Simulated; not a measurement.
# ZrMnC2: from a guess to a relaxed structure, part 4 of 4

Where does this trial cell of ZrMnC2 go when cell and atoms are let free?

DFT PBE, scalar-relativistic, plane waves, PAW.

## 5. The same system, input altered

The input, input.yaml:

```yaml
crystal:
  lattice:
    - [3.0322387922, 0.0, 0.0]
    - [0.0, 3.0322387922, 0.0]
    - [0.0, 0.0, 6.8517263063]
  atoms:
    - { symbol: Zr, position: [0.5, 0.5, 0.5] }
    - { symbol: Mn, position: [0.5, 0.5, 0.0], spin: 2.95 }
    - { symbol: C, position: [0.0, 0.0, 0.0], spin: -0.28 }
    - { symbol: C, position: [0.0, 0.0, 0.5] }
basis:
  ecutwfc: 420
kpoints:
  mp_grid: { grid: [1, 1, 1] }
hamiltonian:
  xc: pbe
scf:
  occupations: { method: gaussian, width: 0.1 }
  max_iter: 100
output:
  forces: true
  eigenvalues: true
  stress: true
magnetization:
  spin_polarized: true
```

The run is started by

```console
$ dft run input.yaml --threads 1 --pin off --max-ram 2560MiB --backend cpu --events-out ev --progress --plain --runs-dir out
```

Log, cut to the lines that bear on the results:

```text
Warning: RAYON_NUM_THREADS=1 ignored (pool sized by the plan → 1); use --threads N
[...]
Pseudopotentials: kind: paw
Pseudopotential: Zr, paw, valence charge 12, recommended cutoff 420 eV (normal), Zr.paw
Pseudopotential: Mn, paw, valence charge 15, recommended cutoff 420 eV (normal), Mn.paw
Pseudopotential: C, paw, valence charge 4, recommended cutoff 420 eV (normal), C.paw
Functional definition: PBE
[...]
Crystal: 4 atoms, lattice volume = 62.998 Å³
[...]
--- Forces (eV/Å), atoms counted from 1 ---
  atom   1  Zr     0.00000000    -0.00000000     0.00000000
  atom   2  Mn    -0.00000000     0.00000000    -0.00000000
  atom   3  C      0.00000000     0.00000000     0.00000000
  atom   4  C     -0.00000000     0.00000000     0.00000000
[...]
--- Stress (GPa, compression-positive) ---
       28.560279      -0.000000       0.000000
       -0.000000      28.560279       0.000000
        0.000000       0.000000      -2.383467
  P = ⅓ Tr σ = 18.2457 GPa (182.457 kbar)
--- Band table (eV) ---
[... band rows left out ...]
[...]
```

Run time: 1.5 s. Hardware: 1 thread of AMD EPYC 9R14 (Zen 4), shared host; peak memory 0.38 GiB.

## 6. Can this result be trusted?

The run converged and reported no error, with warnings (seeded moment not kept, stability check not made). It gives a pressure of 18 GPa, far from the sound run.

In the input, kpoints.mp_grid.grid is [1, 1, 1]. One k-point can't sample the Brillouin zone of so small a cell.

To undo it: set kpoints.mp_grid.grid to [16, 16, 8].

| run | ending | energy change | pressure (GPa) | gap (eV) | abs. moment (μB) | force (eV/Å) | cycles | time |
| --- | --- | --- | --- | --- | --- | --- | --- | --- |
| step 4 | converged | 0 | 0.0 | 0.00 | 3.84 | 0.00 | - | 6.3 min |
| altered | converged | +2.28 eV/atom | 18.2 | 0.23 | 9.45 | 0.00 | 38 | 1.5 s |

Changing the k-point mesh moves the energy by +2.28 eV/atom, and the pressure goes from 0.0 to 18.2 GPa, a gap of 0.23 eV opens on the mesh and the absolute moment goes from 3.84 to 9.45 μB. The energy is not variational in the mesh, so the sign tells nothing. The moments differ too, so a change of magnetic state is mixed in. A gap read on a mesh depends on which points the mesh holds, and a coarse mesh shifts the density too.

## 7. Relaxation repeated from the relaxed cell

The input, input.yaml:

```yaml
crystal:
  lattice:
    - [3.0322387922, 0.0, 0.0]
    - [0.0, 3.0322387922, 0.0]
    - [0.0, 0.0, 6.8517263063]
  atoms:
    - { symbol: Zr, position: [0.5, 0.5, 0.5] }
    - { symbol: Mn, position: [0.5, 0.5, 0.0], spin: 3.16 }
    - { symbol: C, position: [0.0, 0.0, 0.0], spin: -0.44 }
    - { symbol: C, position: [0.0, 0.0, 0.5] }
basis:
  ecutwfc: 420
kpoints:
  mp_grid: { grid: [16, 16, 8] }
hamiltonian:
  xc: pbe
scf:
  occupations: { method: gaussian, width: 0.1 }
output:
  forces: true
  stress: true
  eigenvalues: true
  populations: true
magnetization:
  spin_polarized: true
relax:
  adjacent_minimum: "off"
  f_tol: 0.01
  max_steps: 80
  cell: { stress_tol: 0.05 }
```

The run is started by

```console
$ dft run input.yaml --threads 1 --pin off --max-ram 2560MiB --backend cpu --events-out ev --progress --plain --runs-dir out
```

Log, cut to the lines that bear on the results:

```text
Warning: RAYON_NUM_THREADS=1 ignored (pool sized by the plan → 1); use --threads N
[...]
[... 5 set-up lines as earlier in the session ...]
[...]
Crystal: 4 atoms, lattice volume = 62.998 Å³
[...]
    - [0.0, 0.0, 6.8517263063]
  atoms:
    - { symbol: Zr, position: [0.49999999999999994, 0.49999999999999994, 0.5] }
    - { symbol: Mn, position: [0.49999999999999994, 0.49999999999999994, 0.0] }
    - { symbol: C, position: [0.0, 0.0, 0.0] }
    - { symbol: C, position: [0.0, 0.0, 0.5] }
--- Löwdin populations: 4 sites ---
  site symbol       q [e]    m [muB]
     0     Zr     11.2561     0.0081
     1     Mn     14.1101     3.3381
     2      C      4.8326    -0.5913
     3      C      4.6756    -0.0099
  spilling = 0.003587 (of n_electrons = 35.000000)
```

Run time: 50 s. Hardware: 1 thread of AMD EPYC 9R14 (Zen 4), shared host; peak memory 0.85 GiB.

Relaxation path:

| step | energy from step 1 (eV/cell) | largest force component (eV/Å) | pressure (GPa) | volume (Å³) |
| --- | --- | --- | --- | --- |
| 1 | 0.0000 | 0.0000 | 0.01 | 63.00 |
| 2 | 0.0000 | 0.0000 | 0.01 | 63.00 |

Step 1 is the start. Step 2 repeats the geometry before it on a plane-wave basis chosen anew for that cell, so its energy need not be comparable with the rows above.

|  | before | after | change |
| --- | --- | --- | --- |
| a (Å) | 3.032 | 3.032 | 0.0 % |
| b (Å) | 3.032 | 3.032 | 0.0 % |
| c (Å) | 6.852 | 6.852 | 0.0 % |
| volume (Å³/atom) | 15.75 | 15.75 | 0.0 % |
| shortest distance (Å) | 2.144 | 2.144 | 0.0 % |
| space group (0.01 Å) | P4/mmm | P4/mmm | same |

The run keeps the 16 symmetry operations of the start, so it could not have lowered the symmetry.

Per atom:

```csv
atom,moment in the atom's sphere (μB),Löwdin electrons
Zr1,-0.01,11.26
Mn2,2.87,14.11
C3,-0.40,4.83
C4,-0.01,4.68
```

## 8. Results

The summary covers parts 1 to 4. Changes of volume or cell count from the first structure of part 1.

```
                              quantity                                                                      value
symmetry at the end (tolerance 0.05 Å)                                               space group P4/mmm (No. 123)
                     conventional cell  a = 3.032 Å, b = 3.032 Å, c = 6.852 Å, α = 90.00°, β = 90.00°, γ = 90.00°
                                volume                                                              15.75 Å³/atom
              energy over the elements                                                              +0.87 eV/atom
                       gap on the mesh                                                               none (metal)
                          total moment                                                               2.76 μB/cell
```

What this shows: The space group P4/mmm (No. 123) is kept, and the volume per atom grows by 16.8 % from the first guess. With a positive formation energy it can't be a ground state. No finished test with a distortion of lower symmetry is shown, so the end may be a saddle point. Other magnetic orders were not searched.
